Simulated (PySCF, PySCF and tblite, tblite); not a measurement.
# C5H12BNO: a path driven as rotation about a bond, and NMR exchange

How fast is rotation about a bond in C5H12BNO (`CNBOCC1CC1`), and when do the exchanging lines merge?

Computed with tblite 0.8.0 (tight binding) and PySCF 2.14.0 (DFT, with response routines of our own); each step states its level. Atoms count from 0 throughout.

## Step 1: The starting structure

20 atoms, charge 0, multiplicity 1; geometry from: force field or distance geometry start.

Bonds of the start (Å): B2–H12 1.17, B2–O3 1.48, C0–H10 1.11, C0–H8 1.11, C0–H9 1.10, C0–N1 1.48, C4–C5 1.53, C4–H13 1.12, C4–H14 1.13, C5–C6 1.52, C5–C7 1.52, C5–H15 1.12, C6–C7 1.53, C6–H16 1.10, C6–H17 1.12, C7–H18 1.12, C7–H19 1.11, N1–B2 1.53, N1–H11 1.04, O3–C4 1.40.

## Step 2: GFN2-xTB relaxation, start minimum

What the job is given:

```
{"job": {"xc": "GFN2-xTB", "basis": "xTB", "kind": "relax"}, "charge": 0, "multiplicity": 1}
C      3.648300     0.705800     0.306600
N      2.368000     0.442900    -0.380200
B      1.617700    -0.660500     0.376200
O      0.269300    -0.370000     0.911100
C     -0.697100    -0.704000    -0.046400
C     -2.090100    -0.448600     0.534800
C     -3.182200    -0.155700    -0.478700
C     -2.609000     0.973200     0.379400
H      3.464200     1.075000     1.342400
H      4.181900     1.501000    -0.240300
H      4.280500    -0.201500     0.335000
H      2.586600     0.063500    -1.321700
H      2.085900    -1.725700     0.528100
H     -0.643500    -1.786000    -0.319400
H     -0.550500    -0.088700    -0.979800
H     -2.412300    -0.980800     1.468300
H     -2.872100    -0.116500    -1.538100
H     -4.197300    -0.495000    -0.162700
H     -3.292700     1.305300     1.195700
H     -1.961000     1.676800    -0.179300
```

On the command line:

```
OMP_NUM_THREADS=1 python ens_run.py task.json out
```

One launch serves the whole session.

Output:

```text
step      E/eV     max force
  0    -680.48539    2.915
  1    -680.81784    1.615
  2    -680.98515    1.337
  3    -681.02566    0.579
  4    -681.05782    0.340
  5    -681.07553    0.399
  6    -681.10457    0.470
  7    -681.12001    0.360
  8    -681.13400    0.289
  9    -681.15374    0.458
 10    -681.18848    0.636
 11    -681.23935    0.992
 12    -681.30667    1.228
 13    -681.43597    1.212
 14    -681.57591    1.027
 15    -681.59831    2.605
 16    -681.71838    1.616
 17    -681.83594    0.527
 18    -681.87743    0.513
 19    -681.96766    0.757
 20    -682.00064    0.709
 21    -682.04485    0.688
 22    -682.07388    0.660
 23    -682.11540    0.674
 24    -682.17184    0.611
 25    -682.20552    0.529
 26    -682.25662    0.612
 27    -682.29588    0.597
 28    -682.34006    0.557
 29    -682.37412    0.501
 30    -682.40672    0.475
 31    -682.43001    0.331
 32    -682.44649    0.465
 33    -682.46104    0.364
 34    -682.47721    0.279
 35    -682.48765    0.284
 36    -682.50005    0.265
 37    -682.50964    0.239
 38    -682.51849    0.211
 39    -682.52535    0.314
 40    -682.53061    0.259
 41    -682.53434    0.138
 42    -682.53720    0.129
 43    -682.53975    0.153
 44    -682.54219    0.157
 45    -682.54432    0.117
 46    -682.54608    0.122
 47    -682.54775    0.132
 48    -682.54947    0.144
 49    -682.55100    0.096
 50    -682.55234    0.087
 51    -682.55401    0.110
 52    -682.55661    0.188
 53    -682.56028    0.206
 54    -682.56395    0.159
 55    -682.56642    0.111
 56    -682.56765    0.074
 57    -682.56846    0.088
 58    -682.56912    0.063
 59    -682.56961    0.051
 60    -682.56999    0.067
 61    -682.57039    0.069
 62    -682.57093    0.052
 63    -682.57165    0.058
 64    -682.57250    0.066
 65    -682.57331    0.069
 66    -682.57389    0.051
 67    -682.57426    0.047
 68    -682.57457    0.043
 69    -682.57489    0.059
 70    -682.57525    0.057
 71    -682.57563    0.053
 72    -682.57602    0.053
 73    -682.57644    0.057
 74    -682.57690    0.070
 75    -682.57747    0.062
 76    -682.57823    0.057
 77    -682.57931    0.085
 78    -682.58068    0.093
 79    -682.58218    0.106
 80    -682.58388    0.112
 81    -682.58601    0.116
 82    -682.58856    0.119
 83    -682.59164    0.169
 84    -682.59498    0.191
 85    -682.58799    0.516
 86    -682.59983    0.113
 87    -682.60222    0.101
 88    -682.59798    0.539
 89    -682.60858    0.087
 90    -682.61072    0.075
 91    -682.61132    0.325
 92    -682.61418    0.089
 93    -682.61525    0.084
 94    -682.61973    0.141
 95    -682.62163    0.086
 96    -682.62347    0.076
 97    -682.62457    0.096
 98    -682.62554    0.091
 99    -682.62640    0.072
100    -682.62738    0.053
101    -682.62792    0.059
102    -682.62849    0.053
103    -682.62904    0.054
104    -682.62965    0.054
105    -682.63027    0.054
106    -682.63102    0.057
107    -682.63180    0.067
108    -682.63265    0.066
109    -682.63368    0.068
110    -682.63504    0.093
111    -682.63665    0.101
112    -682.63854    0.109
113    -682.64030    0.098
114    -682.64200    0.073
115    -682.64320    0.081
116    -682.64488    0.078
117    -682.64602    0.073
118    -682.64708    0.068
119    -682.64780    0.076
120    -682.64861    0.074
121    -682.64958    0.083
122    -682.65083    0.078
123    -682.65199    0.083
124    -682.65297    0.081
125    -682.65367    0.078
126    -682.65434    0.050
127    -682.65493    0.046
128    -682.65551    0.041
129    -682.65572    0.032
130    -682.65601    0.031
131    -682.65625    0.031
132    -682.65649    0.034
133    -682.65667    0.030
134    -682.65682    0.029
135    -682.65693    0.024
136    -682.65700    0.020
137    -682.65706    0.024
138    -682.65711    0.020
139    -682.65718    0.018
140    -682.65726    0.018
141    -682.65734    0.018
142    -682.65740    0.019
143    -682.65747    0.023
144    -682.65755    0.023
145    -682.65765    0.023
146    -682.65780    0.028
147    -682.65797    0.031
148    -682.65823    0.033
149    -682.65856    0.031
150    -682.65893    0.037
151    -682.65925    0.036
152    -682.65942    0.035
153    -682.65952    0.048
154    -682.65969    0.030
155    -682.65981    0.022
156    -682.65989    0.016
157    -682.65998    0.022
158    -682.66007    0.023
159    -682.66017    0.029
160    -682.66028    0.037
161    -682.66041    0.037
162    -682.66057    0.031
163    -682.66078    0.043
164    -682.66105    0.052
165    -682.66136    0.057
166    -682.66166    0.056
167    -682.66207    0.054
168    -682.66262    0.077
169    -682.66338    0.093
170    -682.66414    0.072
171    -682.66482    0.062
172    -682.66541    0.063
173    -682.66581    0.086
174    -682.66628    0.074
175    -682.66674    0.052
176    -682.66728    0.060
177    -682.66762    0.048
178    -682.66793    0.029
179    -682.66823    0.027
180    -682.66837    0.037
181    -682.66856    0.038
182    -682.66869    0.026
183    -682.66879    0.019
184    -682.66886    0.022
185    -682.66895    0.020
186    -682.66906    0.020
187    -682.66918    0.021
188    -682.66929    0.021
189    -682.66937    0.022
190    -682.66946    0.023
191    -682.66960    0.025
192    -682.66980    0.035
193    -682.66999    0.038
194    -682.67018    0.038
195    -682.67036    0.043
196    -682.67056    0.046
197    -682.67079    0.039
198    -682.67108    0.046
199    -682.67143    0.049
200    -682.67193    0.054
201    -682.67257    0.055
202    -682.67329    0.084
203    -682.67386    0.079
204    -682.67426    0.050
205    -682.67461    0.039
206    -682.67503    0.047
207    -682.67540    0.052
208    -682.67584    0.055
209    -682.67641    0.062
210    -682.67712    0.067
211    -682.67782    0.063
212    -682.67845    0.059
213    -682.67899    0.062
214    -682.67963    0.066
215    -682.67982    0.140
216    -682.68125    0.057
217    -682.68193    0.040
218    -682.68276    0.061
219    -682.68305    0.070
220    -682.68347    0.052
221    -682.68372    0.058
222    -682.68399    0.036
223    -682.68424    0.033
224    -682.68461    0.040
225    -682.68489    0.043
226    -682.68521    0.059
227    -682.68568    0.056
228    -682.68623    0.042
229    -682.68660    0.037
230    -682.68673    0.087
231    -682.68718    0.049
232    -682.68744    0.035
233    -682.68787    0.041
234    -682.68807    0.037
235    -682.68862    0.046
236    -682.68901    0.051
237    -682.68914    0.078
238    -682.68960    0.044
239    -682.68990    0.035
240    -682.69034    0.052
241    -682.69069    0.049
242    -682.69135    0.055
243    -682.69195    0.073
244    -682.69182    0.155
245    -682.69301    0.040
246    -682.69348    0.035
247    -682.69141    0.220
248    -682.69471    0.035
249    -682.69525    0.034
250    -682.68808    0.302
251    -682.69587    0.030
252    -682.69625    0.033
253    -682.69570    0.171
254    -682.69702    0.035
255    -682.69731    0.043
256    -682.69767    0.100
257    -682.69811    0.059
258    -682.69853    0.034
259    -682.69939    0.032
260    -682.69962    0.051
261    -682.69983    0.028
262    -682.70005    0.030
263    -682.70034    0.024
264    -682.70051    0.034
265    -682.70061    0.029
266    -682.70072    0.025
267    -682.70081    0.020
268    -682.70085    0.019
269    -682.70088    0.013
270    -682.70090    0.011
271    -682.70093    0.009
272    -682.70096    0.009
273    -682.70099    0.011
274    -682.70101    0.010
275    -682.70102    0.009
276    -682.70104    0.009
277    -682.70105    0.009
278    -682.70107    0.010
279    -682.70108    0.009
280    -682.70109    0.007
281    -682.70111    0.006
282    -682.70111    0.006
283    -682.70112    0.005
284    -682.70113    0.004
285    -682.70113    0.004
286    -682.70113    0.004
287    -682.70113    0.004
288    -682.70114    0.004
289    -682.70114    0.005
290    -682.70114    0.004
291    -682.70115    0.004
292    -682.70115    0.003
293    -682.70115    0.003
294    -682.70115    0.003
```

The energy fell by 2.216 eV, and the atoms moved 1.10 Å (root mean square).

## Step 3: Relaxed scan, rotation

What the job is given:

```
{"job": {"xc": "GFN2-xTB", "basis": "xTB", "coordinate": [["t", [3, 2, 1, 0], 0.25], ["t", [3, 2, 1, 11], 0.25], ["t", [12, 2, 1, 0], 0.25], ["t", [12, 2, 1, 11], 0.25]], "kind": "drive"}, "charge": 0, "multiplicity": 1}
C      2.846589     0.987196     0.589880
N      1.695379     0.191138     0.241893
B      1.509301    -1.172865     0.481545
O      0.405534    -1.876339     0.123576
C     -0.708190    -1.345167    -0.551099
C     -1.494907    -0.356678     0.291761
C     -2.795995     0.185737    -0.216163
C     -1.605267     1.087690    -0.096720
H      2.576164     1.789513     1.284102
H      3.295795     1.440441    -0.299813
H      3.588117     0.350463     1.066494
H      0.971508     0.736117    -0.200726
H      2.342972    -1.797681     1.017684
H     -1.345634    -2.206197    -0.793686
H     -0.398253    -0.874390    -1.495429
H     -1.429828    -0.581470     1.349379
H     -3.110346    -0.106560    -1.206840
H     -3.612212     0.310676     0.478509
H     -1.600730     1.836717     0.681157
H     -1.135144     1.412338    -1.014539
```

Output:

```text
point  coordinate     E/eV
  0    -74.900     -682.65701
  1    -60.500     -682.53852
  2    -45.900     -682.35886
  3    -30.900     -682.14074
  4    -15.000     -682.01105
  5      0.800     -682.02414
  6     16.400     -682.05002
  7     32.100     -682.15608
  8     47.200     -682.30226
  9     61.800     -682.42407
 10     76.300     -682.49944
 11     90.800     -682.51141
```

The highest point is number 4, 14.9 kcal/mol above the first.

## Step 4: Nudged elastic band, leg 1

The job, as its differences from that of step 3:

```diff
@@ -1,2 +1,2 @@
-{"job": {"xc": "GFN2-xTB", "basis": "xTB", "coordinate": [["t", [3, 2, 1, 0], 0.25], ["t", [3, 2, 1, 11], 0.25], ["t", [12, 2, 1, 0], 0.25], ["t", [12, 2, 1, 11], 0.25]], "kind": "drive"}, "charge": 0, "multiplicity": 1}
+{"job": {"xc": "GFN2-xTB", "basis": "xTB", "kind": "neb"}, "charge": 0, "multiplicity": 1}
 C      2.846589     0.987196     0.589880
```

Output:

```text
image   E - E0 / eV
  0       0.0000
  1       0.0653
  2       0.2632
  3       0.6773
  4       0.4791
  5       0.2075
  6       0.1826
```

The highest point is number 3, 15.6 kcal/mol above the first.

## Step 5: Saddle search, leg 1

What the job is given:

```
{"job": {"xc": "GFN2-xTB", "basis": "xTB", "kind": "saddle"}, "charge": 0, "multiplicity": 1}
C      2.837712     0.767434    -0.226471
N      1.564927     0.519109     0.428504
B      1.346242    -0.816153     1.025351
O      0.367803    -1.606116     0.607272
C     -0.527388    -1.255669    -0.436272
C     -1.764490    -0.586317     0.113934
C     -2.627679     0.230580    -0.798775
C     -1.793057     0.906517     0.244542
H      3.694296     0.820531     0.460769
H      2.776885     1.707076    -0.780175
H      3.023735    -0.038663    -0.935621
H      1.373996     1.261250     1.090957
H      2.029248    -1.274783     1.874240
H     -0.790351    -2.191001    -0.945040
H     -0.026229    -0.581083    -1.137710
H     -2.255576    -1.167237     0.885036
H     -2.327224     0.324151    -1.831288
H     -3.697467     0.192073    -0.660248
H     -2.287147     1.340184     1.100670
H     -0.918235     1.448119    -0.079675
```

Output:

```text
step      E/eV     max force
  0    -682.02382   0.0377
  1    -682.02371   0.0794
  2    -682.02364   0.0361
  3    -682.02389   0.0424
  4    -682.02456   0.0628
  5    -682.02629   0.0294
  6    -682.02787   0.0190
  7    -682.02889   0.0404
  8    -682.02845   0.0049
  9    -682.02906   0.0120
 10    -682.02952   0.0126
 11    -682.02986   0.0075
 12    -682.03003   0.0194
 13    -682.03009   0.0024
lowest wavenumbers (cm-1): -161.4 28.2 59.4 124.9 164.9 212.7
```

Point group C1; 1 imaginary mode, 161i cm⁻¹, carried by C0, N1, H11, H10. It was not shown to link both ends.

## Step 6: Saddle search, leg 1

What the job is given:

```
{"job": {"xc": "GFN2-xTB", "basis": "xTB", "kind": "saddle"}, "charge": 0, "multiplicity": 1}
C      2.823268     0.867905    -0.136446
N      1.537375     0.448156     0.403962
B      1.363306    -0.923007     0.894090
O      0.387173    -1.713031     0.457144
C     -0.573038    -1.313770    -0.504129
C     -1.735091    -0.584486     0.133667
C     -2.621481     0.269886    -0.721221
C     -1.690925     0.911193     0.262953
H      3.402135     1.485513     0.564291
H      2.657381     1.446856    -1.054774
H      3.426778    -0.002560    -0.396574
H      1.147990     1.179201     0.980788
H      2.072687    -1.439864     1.681705
H     -0.920986    -2.237791    -0.982463
H     -0.100122    -0.667468    -1.253321
H     -2.202059    -1.139014     0.940788
H     -2.376284     0.357391    -1.769291
H     -3.681501     0.268075    -0.519649
H     -2.095609     1.373745     1.152158
H     -0.820996     1.413070    -0.133678
```

Output:

```text
step      E/eV     max force
  0    -682.01105   0.2428
  1    -682.01177   0.1851
  2    -682.00663   0.2307
  3    -681.99942   0.2809
  4    -681.98458   0.2832
  5    -681.98550   0.6127
  6    -681.98979   0.1615
  7    -681.99349   0.0977
  8    -681.99587   0.1616
  9    -682.00277   0.1837
 10    -682.00966   0.1888
 11    -682.01628   0.1281
 12    -682.02211   0.1793
 13    -682.02563   0.0919
 14    -682.02369   0.3575
 15    -682.02766   0.0455
 16    -682.02905   0.0158
 17    -682.02981   0.0485
 18    -682.02949   0.0145
 19    -682.02985   0.0103
 20    -682.03002   0.0177
 21    -682.03010   0.0028
lowest wavenumbers (cm-1): -161.0 29.2 60.4 125.1 165.9 213.2
```

Point group C1; 1 imaginary mode, 161i cm⁻¹, carried by C0, N1, H11, H10. It was not shown to link both ends.

## Step 7: Saddle search, other pyramid

What the job is given:

```
{"job": {"xc": "GFN2-xTB", "basis": "xTB", "kind": "saddle"}, "charge": 0, "multiplicity": 1}
C      0.677491     1.668280     0.416020
N      1.676590     0.611754     0.358707
B      1.339432    -0.642328     1.074928
O      0.349871    -1.429282     0.685619
C     -0.498912    -1.146154    -0.414882
C     -1.839572    -0.646653     0.070515
C     -2.669069     0.222842    -0.824928
C     -2.001432     0.811643     0.379264
H     -0.284464     1.391483    -0.040575
H      1.059431     2.556603    -0.089680
H      0.493363     1.916635     1.461152
H      1.903708     0.428231    -0.612181
H      1.943453    -1.027345     2.015582
H     -0.617839    -2.083904    -0.971055
H     -0.029751    -0.391507    -1.054092
H     -2.357443    -1.352270     0.708195
H     -2.273473     0.469758    -1.798134
H     -3.740825     0.095917    -0.811539
H     -2.613294     1.095578     1.221820
H     -1.145122     1.449335     0.223716
```

Output:

```text
step      E/eV     max force
  0    -679.62968   5.3617
  1    -680.35633   3.7311
  2    -680.82946   2.6379
  3    -681.10526   1.9684
  4    -681.29565   1.4789
  5    -681.43519   1.1446
  6    -681.58901   0.7207
  7    -681.65697   0.6387
  8    -681.72817   0.4133
  9    -681.76811   0.4654
 10    -681.82303   0.3036
 11    -681.85098   0.2555
 12    -681.87903   0.1477
 13    -681.89274   0.2341
 14    -681.90096   0.2190
 15    -681.90538   0.2373
 16    -681.90916   0.0197
 17    -681.90942   0.0283
 18    -681.90950   0.0032
lowest wavenumbers (cm-1): -325.8 46.1 62.6 129.0 169.0 196.9
```

Point group C1; 1 imaginary mode, 326i cm⁻¹, carried by H11, H12, B2. It was not shown to link both ends.

## Step 8: Shieldings, start: PBE0/pcSseg-1

What the job is given:

```
{"job": {"kind": "nmr", "xc": "PBE0", "basis": "pcSseg-1", "pop": false}, "charge": 0, "multiplicity": 1}
C      2.846589     0.987196     0.589880
N      1.695379     0.191138     0.241893
B      1.509301    -1.172865     0.481545
O      0.405534    -1.876339     0.123576
C     -0.708190    -1.345167    -0.551099
C     -1.494907    -0.356678     0.291761
C     -2.795995     0.185737    -0.216163
C     -1.605267     1.087690    -0.096720
H      2.576164     1.789513     1.284102
H      3.295795     1.440441    -0.299813
H      3.588117     0.350463     1.066494
H      0.971508     0.736117    -0.200726
H      2.342972    -1.797681     1.017684
H     -1.345634    -2.206197    -0.793686
H     -0.398253    -0.874390    -1.495429
H     -1.429828    -0.581470     1.349379
H     -3.110346    -0.106560    -1.206840
H     -3.612212     0.310676     0.478509
H     -1.600730     1.836717     0.681157
H     -1.135144     1.412338    -1.014539
```

Output:

```text
coarse grid: 16104 points
cycle   1  E = -352.0167502645  dE =  1.061e+00  |g| = 6.519e-01  |ddm| = 3.765e+00
cycle   2  E = -351.9503801822  dE =  6.637e-02  |g| = 9.054e-01  |ddm| = 1.269e+00
cycle   3  E = -352.1036594172  dE = -1.533e-01  |g| = 1.143e-01  |ddm| = 7.919e-01
cycle   4  E = -352.1058212568  dE = -2.162e-03  |g| = 4.431e-02  |ddm| = 9.806e-02
cycle   5  E = -352.1062129182  dE = -3.917e-04  |g| = 1.212e-02  |ddm| = 3.785e-02
cycle   6  E = -352.1062438717  dE = -3.095e-05  |g| = 3.216e-03  |ddm| = 1.028e-02
cycle   7  E = -352.1062459303  dE = -2.059e-06  |g| = 7.146e-04  |ddm| = 2.425e-03
final grid: 153912 points
cycle   8  E = -352.1619968377  dE = -6.470e-05  |g| = 1.245e-02  |ddm| = 3.831e-02
cycle   9  E = -352.1619670204  dE =  2.982e-05  |g| = 1.763e-02  |ddm| = 2.140e-02
cycle  10  E = -352.1620303681  dE = -6.335e-05  |g| = 2.123e-03  |ddm| = 1.292e-02
cycle  11  E = -352.1620313055  dE = -9.375e-07  |g| = 2.822e-04  |ddm| = 1.770e-03
cycle  12  E = -352.1620313210  dE = -1.549e-08  |g| = 9.728e-05  |ddm| = 3.488e-04
cycle  13  E = -352.1620313232  dE = -2.203e-09  |g| = 2.744e-05  |ddm| = 1.067e-04
cycle  14  E = -352.1620313234  dE = -1.575e-10  |g| = 8.079e-06  |ddm| = 2.483e-05
converged SCF energy = -352.1620313234

GIAO shielding tensors (ppm)
atom      isotropic    diamagn.    paramagn.     s11        s22        s33       span
  0 C      153.196     240.414     -87.219    130.516    142.368    186.704     56.188
  1 N      174.975     329.415    -154.440     93.342    206.903    224.680    131.338
  2 B       75.055     199.251    -124.196     49.304     81.711     94.149     44.845
  3 O      208.116     393.348    -185.232    111.473    173.552    339.322    227.849
  4 C      114.718     244.848    -130.130     83.599    109.745    150.810     67.211
  5 C      169.968     250.722     -80.755    138.110    154.588    217.206     79.097
  6 C      182.868     258.267     -75.398    158.813    178.196    211.596     52.783
  7 C      175.123     251.242     -76.119    143.708    172.508    209.154     65.446
  8 H       28.717      28.335       0.381     23.481     27.296     35.372     11.891
  9 H       28.792      27.209       1.583     23.640     26.827     35.909     12.269
 10 H       28.625      27.597       1.028     24.963     27.171     33.742      8.780
 11 H       28.886      40.187     -11.301     19.658     30.305     36.694     17.036
 12 H       27.637      31.968      -4.330     24.647     28.127     30.139      5.492
 13 H       27.145      29.428      -2.283     20.751     28.680     32.006     11.255
 14 H       28.572      32.801      -4.228     24.795     29.515     31.406      6.611
 15 H       30.916      33.144      -2.229     25.197     28.796     38.754     13.557
 16 H       31.670      32.217      -0.547     25.963     28.690     40.356     14.393
 17 H       31.094      31.079       0.015     25.232     26.634     41.416     16.184
 18 H       31.015      31.809      -0.794     25.753     26.766     40.526     14.773
 19 H       31.732      32.856      -1.125     27.808     28.293     39.095     11.287
```

It took 50 s on 1 thread of Arm Neoverse N1, shared host; peak memory 0.8 GiB.

Key values: HOMO -7.02 eV, LUMO 1.25 eV; dipole 2.69 D.

(Part 1 of 2 ends here.)
